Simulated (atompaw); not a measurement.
# Changing the settings of a PAW (atompaw) potential for Fe

One potential is built and tested. Then one design choice at a time is changed, to learn what it costs or gains.

Method: atompaw 4.2.0.5, PBEsol, scalar-relativistic.

## (1) The atom and the settings

The settings as typed:

```
element                 : iron (Fe, Z = 26)
type                    : PAW
frozen core             : [Ne] 3s2
valence charge          : 14
reference configuration : 3p6 3d7 4s1 4p0
partial waves           : 4s (bound): rc 2.55 bohr; 4s channel at 0.3 Ry: rc 2.55 bohr; 3p (bound): rc 1.10 bohr; 4p (bound, empty): rc 2.55 bohr; 3d (bound): rc 1.65 bohr; 3d channel at 4 Ry: rc 1.65 bohr
local potential         : ultrasoft scheme with l = 3 at 0 Ry, radius 2.30 bohr
core correction         : smooth core density matched at 2.20 bohr
augmentation charge     : gaussian compensation charge, radius 2.55 bohr; PAW radius 2.55 bohr; waves and projectors: custom polynom vanderbiltortho
```

The nodes and maxima of the atom's own shells, from an earlier all-electron run, set the scale for the radii.

All-electron outer shells of the reference configuration (PBEsol, scalar-relativistic, ld1.x):

| shell | level (eV) | outermost node (bohr) | outermost maximum (bohr) |
| --- | --- | --- | --- |
| 2p | -693.00 | – | 0.18 |
| 3s | -89.23 | 0.33 | 0.70 |
| 3p | -55.52 | 0.30 | 0.72 |
| 4s | -4.26 | 1.01 | 2.53 |
| 3d | -3.83 | – | 0.73 |
| 4p | -0.82 | 1.12 | 3.69 |

## (2) Generation of the first potential

Input file Fe.input:

```
Fe 26
GGA-PBESOL scalarrelativistic loggrid 1500 logderivrange -6 5 276
4 4 3 0 0 0
4 0 1
4 1 0
3 2 7
0 0 0
c
c
c
v
c
v
v
v
2
2.55 2.55 2.30 2.20
y
0.3
n
n
y
4
n
custom polynom vanderbiltortho gaussian
3 0 ultrasoft
2.55
2.55
1.10
2.55
1.65
1.65
PWSCFOUT
UPFDX 0.0125d0 UPFXMIN -7.d0 UPFZMESH 26.d0
END
```

Launch:

```console
$ atompaw < Fe.input > Fe.log
```

The output, the file Fe (summary file):

```text
 Completed calculations for Fe (AE)

 Exchange-correlation type: GGA, Perdew-Burke-Ernzerhof modified (PBEsol)

 Radial integration grid is logarithmic 
 r0 =   3.1899155E-04 h =   8.2937802E-03   n =      1500 rmax =   8.0000000E+01

 Scalar relativistic calculation

 AEatom converged in  38 iterations
   nz     =  26.00
   delta  =       9.774009628332E-17

 All Electron Orbital energies:         
  n  l      occupancy      energy
  1  0      2.0000000E+00 -5.1355179E+02
  2  0      2.0000000E+00 -5.9812418E+01
  3  0      2.0000000E+00 -6.5580880E+00
  4  0      1.0000000E+00 -3.1319239E-01
  2  1      6.0000000E+00 -5.0934527E+01
  3  1      6.0000000E+00 -4.0808690E+00
  4  1      0.0000000E+00 -6.0418099E-02
  3  2      7.0000000E+00 -2.8176799E-01

 Total energy
   Total                    :    -2542.58399731458621

 ---
 Completed calculations for Fe (SC)

 Exchange-correlation type: GGA, Perdew-Burke-Ernzerhof modified (PBEsol)

 Radial integration grid is logarithmic 
 r0 =   3.1899155E-04 h =   8.2937802E-03   n =      1500 rmax =   8.0000000E+01

 Scalar relativistic calculation

 SCatom converged in   4 iterations
   nz     =  26.00
   delta  =       2.430901565041E-17

 Valence Electron Orbital energies:         
  n  l      occupancy      energy
   4  0      1.0000000E+00 -3.1319239E-01
   3  1      6.0000000E+00 -4.0808690E+00
   4  1      0.0000000E+00 -6.0418099E-02
   3  2      7.0000000E+00 -2.8176799E-01

 Total energy
   Total                    :    -2542.58399731399459
   Valence                  :     -262.25793481284416

 PAW parameters: 
       lmax =            2
         rc =    2.5599487100833054     
        irc =         1085
   rc_shape =    2.5599487100833054     
    rc_vloc =    2.3174068428655659     
    rc_core =    2.2048932958304786     
   Vloc: Non norm-conserving form with l= 3;e=   0.0000E+00
   Projector type: polynomial pseudization + Vanderbilt ortho.
   Gaussian compensation charge shape with gausstol =   1.0000E-04

 Number of basis functions     6
 No.   n  nodes  l      Energy         Cp coeff         Occ
  1    4    3    0   -0.3131924E+00  0.7895114E+03  0.1000000E+01
  2  999    4    0    0.3000000E+00  0.1027771E+03  0.0000000E+00
  3    3    1    1   -0.4080869E+01 -0.1684226E+00  0.6000000E+01
  4    4    2    1   -0.6041810E-01  0.2006784E+02  0.0000000E+00
  5    3    0    2   -0.2817680E+00 -0.2840866E+01  0.7000000E+01
  6  999    1    2    0.4000000E+01  0.1220458E+01  0.0000000E+00

 Eigenvalues of overlap operator (in the basis of projectors):
    1        1.59157837E-01
    2        2.10361009E-01
    3        6.79095258E-01
    4        2.58405495E+01
    5        1.70079414E+02
    6        4.78321541E+02

 Orbital leakage outside PAW augmentation regions
   orb  is_core?  %out_of_sphere
   1 0    T           0.00
   2 0    T           0.00
   3 0    T           0.02
   4 0    F          64.52
   2 1    T           0.00
   3 1    F           0.10
   4 1    F          89.61
   3 2    F           7.67

 Summary of PAW energies
   Total valence energy     :   -262.25813152094497
   Smooth energy            :     62.05784327942830
   One center               :   -324.31597480037328
   Smooth kinetic           :     62.26471506617189
   Vloc energy              :      8.70328196241102
   Smooth exch-corr         :    -13.16030176346881
   One-center xc            :    -95.89635193868327
```

Wall time 8.9 s (1 thread, shared host).

All-electron and pseudo partial waves u(r) = r·R(r), from the program's wave files:

```csv
r (bohr),4s AE,4s PS
0.098,0.0551,0.0200
0.196,0.1483,0.0404
0.294,0.0394,0.0615
0.392,-0.1083,0.0836
0.490,-0.2111,0.1071
0.588,-0.2506,0.1321
0.687,-0.2361,0.1589
0.785,-0.1846,0.1872
0.883,-0.1116,0.2170
0.981,-0.0286,0.2482
1.079,0.0566,0.2805
1.177,0.1389,0.3136
1.275,0.2156,0.3471
1.373,0.2849,0.3804
1.471,0.3465,0.4130
1.569,0.4001,0.4445
1.667,0.4460,0.4741
1.765,0.4847,0.5014
1.863,0.5168,0.5260
1.962,0.5430,0.5475
2.060,0.5635,0.5654
2.158,0.5790,0.5797
2.256,0.5902,0.5904
2.354,0.5975,0.5975
2.452,0.6013,0.6013
2.550,0.6020,0.6020
```

## (3) Does it scatter like the atom?

Taken from the files of the generation run. The phase is arctan(r·u′/u) with u = r·R, unwrapped, with energies in Ry. A pole is an energy at which the radial function vanishes at the test radius. The pseudo phase is shifted by a multiple of π to meet the all-electron one at the reference energy. Levels narrower than the energy grid can be missing from the poles. The last column is the largest difference on the grid between −1 and +1 Ry.

| channel | radius (bohr) | reference (Ry) | poles AE | poles PS | window around the reference with phases within 0.05 rad (Ry) | largest difference near zero (rad) |
| --- | --- | --- | --- | --- | --- | --- |
| s | 2.56 | -0.31 | 1.77 | 1.76, 3.27 | below 2.9 | 0.000 |
| p | 2.56 | -0.06 | -4.05, 2.78 | -4.05, 2.62 | below 4.0 | 0.011 |
| d | 2.56 | -0.28 | -0.11, 4.52 | -0.10, 4.54 | below 0.8 | 0.063 |

Phases (rad) along the scan:

```csv
E (Ry),d AE,d PS,p AE,p PS
-6.00,1.415,1.417,1.404,1.403
-5.52,1.408,1.411,1.395,1.395
-5.04,1.401,1.404,1.385,1.384
-4.56,1.393,1.396,1.368,1.367
-4.08,1.383,1.387,-1.391,-1.391
-3.60,1.372,1.376,-1.774,-1.774
-3.12,1.358,1.363,-1.797,-1.798
-2.64,1.341,1.347,-1.821,-1.822
-2.16,1.317,1.325,-1.852,-1.853
-1.68,1.284,1.294,-1.894,-1.895
-1.20,1.229,1.242,-1.957,-1.958
-0.72,1.080,1.100,-2.065,-2.066
-0.24,-1.249,-1.247,-2.291,-2.292
0.24,-1.812,-1.788,-2.895,-2.897
0.72,-1.978,-1.933,-3.886,-3.896
1.20,-2.223,-2.128,-4.349,-4.360
1.68,-2.832,-2.598,-4.535,-4.547
2.16,-3.842,-3.657,-4.633,-4.647
2.64,-4.315,-4.273,-4.697,-4.715
3.12,-4.503,-4.494,-4.747,-4.771
3.60,-4.603,-4.602,-4.791,-4.826
4.08,-4.668,-4.668,-4.837,-4.891
4.56,-4.716,-4.715,-4.891,-4.983
```

## (4) Plane-wave convergence, by spherical Bessel functions

This step uses the generator's waves and projectors in a separate script. Basis: spherical Bessel functions vanishing at 20 bohr, q² up to the cutoff; potential fixed at the reference.

All-electron valence levels (Ry): 4s -0.3132, 3p -4.0809, 4p -0.0604, 3d -0.2818. The lowest levels of each channel (Ry) by cutoff; the last column sums, over occupied levels, occupation times the distance from the level at 400 Ry. A positive value at high cutoff is not a bound level.

```csv
cutoff (Ry),s #1,p #1,p #2,d #1,f #1,Σ f·Δε (mRy)
8,-0.3131,-0.0602,0.0524,0.0594,0.1095,26512.3
15,-0.3132,-1.4188,-0.0603,0.0537,0.1095,18320.7
25,-0.3132,-3.5358,-0.0604,-0.2493,0.1095,3497.4
40,-0.3132,-4.0276,-0.0604,-0.2801,0.1095,331.5
50,-0.3132,-4.0738,-0.0604,-0.2809,0.1095,48.4
70,-0.3132,-4.0792,-0.0604,-0.2817,0.1095,10.5
80,-0.3132,-4.0796,-0.0604,-0.2817,0.1095,8.4
100,-0.3132,-4.0806,-0.0604,-0.2818,0.1095,1.9
110,-0.3132,-4.0807,-0.0604,-0.2818,0.1095,0.9
140,-0.3132,-4.0808,-0.0604,-0.2818,0.1095,0.5
400,-0.3132,-4.0809,-0.0604,-0.2818,0.1095,0.0
```

The sum stays within 10 mRy from 80 Ry and within 1 mRy from 110 Ry. The sum leaves out empty levels, which can need more. Ghost test: no level below the all-electron spectrum of its channel (s, p, d, f tested).

## (5) Changed: waves 4s channel at -0.19 Ry: rc 2.55 bohr

Changes to Fe.input since step 2:

```diff
@@ -18,3 +18,3 @@
 y
-0.3
+-0.19
 n
```

Launch:

```console
$ atompaw < Fe.input > Fe.log
```

What the program wrote to the file Fe (summary file):

```text
 Completed calculations for Fe (AE)

 Exchange-correlation type: GGA, Perdew-Burke-Ernzerhof modified (PBEsol)

 Radial integration grid is logarithmic 
 r0 =   3.1899155E-04 h =   8.2937802E-03   n =      1500 rmax =   8.0000000E+01

 Scalar relativistic calculation

 AEatom converged in  38 iterations
   nz     =  26.00
   delta  =       9.774009628332E-17

[... all-electron levels as in step 2 ...]

 Total energy
   Total                    :    -2542.58399731458621

 ---
 Completed calculations for Fe (SC)

 Exchange-correlation type: GGA, Perdew-Burke-Ernzerhof modified (PBEsol)

 Radial integration grid is logarithmic 
 r0 =   3.1899155E-04 h =   8.2937802E-03   n =      1500 rmax =   8.0000000E+01

 Scalar relativistic calculation

 SCatom converged in   4 iterations
   nz     =  26.00
   delta  =       2.430901565041E-17

 Valence Electron Orbital energies:         
  n  l      occupancy      energy
   4  0      1.0000000E+00 -3.1319239E-01
   3  1      6.0000000E+00 -4.0808690E+00
   4  1      0.0000000E+00 -6.0418099E-02
   3  2      7.0000000E+00 -2.8176799E-01

 Total energy
   Total                    :    -2542.58399731399459
   Valence                  :     -262.25793481284416

 PAW parameters: 
       lmax =            2
         rc =    2.5599487100833054     
        irc =         1085
   rc_shape =    2.5599487100833054     
    rc_vloc =    2.3174068428655659     
    rc_core =    2.2048932958304786     
   Vloc: Non norm-conserving form with l= 3;e=   0.0000E+00
   Projector type: polynomial pseudization + Vanderbilt ortho.
   Gaussian compensation charge shape with gausstol =   1.0000E-04

 Number of basis functions     6
 No.   n  nodes  l      Energy         Cp coeff         Occ
  1    4    3    0   -0.3131924E+00  0.1909398E+05  0.1000000E+01
  2  999    4    0   -0.1900000E+00  0.5752038E+04  0.0000000E+00
  3    3    1    1   -0.4080869E+01 -0.1684226E+00  0.6000000E+01
  4    4    2    1   -0.6041810E-01  0.2006784E+02  0.0000000E+00
  5    3    0    2   -0.2817680E+00 -0.2840866E+01  0.7000000E+01
  6  999    1    2    0.4000000E+01  0.1220458E+01  0.0000000E+00

 Eigenvalues of overlap operator (in the basis of projectors):
    1        1.59157837E-01
    2        4.43901961E-01
    3        6.79095258E-01
    4        2.58405495E+01
    5        1.70079414E+02
    6        1.33366087E+04

 Orbital leakage outside PAW augmentation regions
   orb  is_core?  %out_of_sphere
   1 0    T           0.00
   2 0    T           0.00
   3 0    T           0.02
   4 0    F          64.52
   2 1    T           0.00
   3 1    F           0.10
   4 1    F          89.61
   3 2    F           7.67

 Summary of PAW energies
   Total valence energy     :   -262.25813152094440
   Smooth energy            :     62.05784327942861
   One center               :   -324.31597480037300
   Smooth kinetic           :     62.26471506617189
   Vloc energy              :      8.70328196241134
   Smooth exch-corr         :    -13.16030176346881
   One-center xc            :    -95.89635193868327
```

Run time: 8.3 s. Hardware: 1 thread, shared host.

With this change the loose cutoff stays at 80 Ry and there is no bound ghost.

## (6) Variant: waves 4s channel at 8 Ry: rc 2.55 bohr

Changes to Fe.input since step 5:

```diff
@@ -18,3 +18,3 @@
 y
--0.19
+8
 n
```

Launch:

```console
$ atompaw < Fe.input > Fe.log
```

The output, the file Fe (summary file):

```text
 Completed calculations for Fe (AE)

 Exchange-correlation type: GGA, Perdew-Burke-Ernzerhof modified (PBEsol)

 Radial integration grid is logarithmic 
 r0 =   3.1899155E-04 h =   8.2937802E-03   n =      1500 rmax =   8.0000000E+01

 Scalar relativistic calculation

 AEatom converged in  38 iterations
   nz     =  26.00
   delta  =       9.774009628332E-17

[... all-electron levels as in step 2 ...]

 Total energy
   Total                    :    -2542.58399731458621

 ---
 Completed calculations for Fe (SC)

 Exchange-correlation type: GGA, Perdew-Burke-Ernzerhof modified (PBEsol)

 Radial integration grid is logarithmic 
 r0 =   3.1899155E-04 h =   8.2937802E-03   n =      1500 rmax =   8.0000000E+01

 Scalar relativistic calculation

 SCatom converged in   4 iterations
   nz     =  26.00
   delta  =       2.430901565041E-17

 Valence Electron Orbital energies:         
  n  l      occupancy      energy
   4  0      1.0000000E+00 -3.1319239E-01
   3  1      6.0000000E+00 -4.0808690E+00
   4  1      0.0000000E+00 -6.0418099E-02
   3  2      7.0000000E+00 -2.8176799E-01

 Total energy
   Total                    :    -2542.58399731399459
   Valence                  :     -262.25793481284416

 PAW parameters: 
       lmax =            2
         rc =    2.5599487100833054     
        irc =         1085
   rc_shape =    2.5599487100833054     
    rc_vloc =    2.3174068428655659     
    rc_core =    2.2048932958304786     
   Vloc: Non norm-conserving form with l= 3;e=   0.0000E+00
   Projector type: polynomial pseudization + Vanderbilt ortho.
   Gaussian compensation charge shape with gausstol =   1.0000E-04

 Number of basis functions     6
 No.   n  nodes  l      Energy         Cp coeff         Occ
  1    4    3    0   -0.3131924E+00  0.9426561E+01  0.1000000E+01
  2  999    4    0    0.8000000E+01  0.2239365E-01  0.0000000E+00
  3    3    1    1   -0.4080869E+01 -0.1684226E+00  0.6000000E+01
  4    4    2    1   -0.6041810E-01  0.2006784E+02  0.0000000E+00
  5    3    0    2   -0.2817680E+00 -0.2840866E+01  0.7000000E+01
  6  999    1    2    0.4000000E+01  0.1220458E+01  0.0000000E+00

 Eigenvalues of overlap operator (in the basis of projectors):
    1        2.45655937E-03
    2        1.59157837E-01
    3        6.79095258E-01
    4        7.88358404E+00
    5        2.58405495E+01
    6        1.70079414E+02

 Orbital leakage outside PAW augmentation regions
   orb  is_core?  %out_of_sphere
   1 0    T           0.00
   2 0    T           0.00
   3 0    T           0.02
   4 0    F          64.52
   2 1    T           0.00
   3 1    F           0.10
   4 1    F          89.61
   3 2    F           7.67

 Summary of PAW energies
   Total valence energy     :   -262.25813152094508
   Smooth energy            :     62.05784327942827
   One center               :   -324.31597480037334
   Smooth kinetic           :     62.26471506617189
   Vloc energy              :      8.70328196241100
   Smooth exch-corr         :    -13.16030176346881
   One-center xc            :    -95.89635193868327
```

Wall time 8.9 s (1 thread, shared host).

Against the first potential, the loose cutoff stays at 80 Ry and there is no bound ghost.

## (7) Results

Cutoffs, loose and tight: the cutoffs (Ry, on a coarse ladder) from which the occupation-weighted sum of valence levels, in a spherical-Bessel basis at the reference potential, stays within 10 and 1 mRy of its value at 400 Ry; empty and scattering waves don't count. The number of plane waves in a given cell goes as the cutoff to the power 3/2; it is given for the loose cutoff, relative to the first potential. The phase difference is the largest within 1 Ry of zero, over the channels with partial waves. The table holds 7 more runs of the series, not printed above.

```tsv
change	outcome	cutoff, loose	cutoff, tight	plane waves, relative	bound ghosts	phase difference near zero (rad)	lowest overlap eigenvalue (Bessel basis)
first potential	generated	80 Ry	110 Ry	1.00	none	0.063	0.152
waves 4s channel at -0.19 Ry: rc 2.55 bohr	generated	80 Ry	110 Ry	1.00	none	0.063	0.172
waves 4s channel at 8 Ry: rc 2.55 bohr	generated	80 Ry	110 Ry	1.00	none	0.063	0.044
waves 4s channel at -0.1 Ry: rc 2.55 bohr	generated	80 Ry	110 Ry	1.00	none	0.063	0.168
waves 4s channel at 0.11 Ry: rc 2.55 bohr	generated	80 Ry	110 Ry	1.00	none	0.063	0.160
waves 4s channel at 0.35 Ry: rc 2.55 bohr	generated	80 Ry	110 Ry	1.00	none	0.063	0.150
waves 4s channel at 0.69 Ry: rc 2.55 bohr	generated	80 Ry	110 Ry	1.00	none	0.063	0.137
waves 4s channel at 1.66 Ry: rc 2.55 bohr	generated	80 Ry	110 Ry	1.00	none	0.063	0.103
waves 4s channel at 3.08 Ry: rc 2.55 bohr	generated	80 Ry	110 Ry	1.00	none	0.063	0.067
waves 4s channel at 4.84 Ry: rc 2.55 bohr	generated	80 Ry	110 Ry	1.00	none	0.063	0.044
```

What this shows: 

The first potential by itself. It counts as hard, with 80 Ry needed at the looser tolerance. The slowest occupied level is 3p: taken alone it needs 90 Ry to come within 1 mRy, against 50 Ry for 3d. No bound ghost shows below the valence levels. Near zero energy the largest phase difference among the channels read is 0.06 rad, in the d channel.
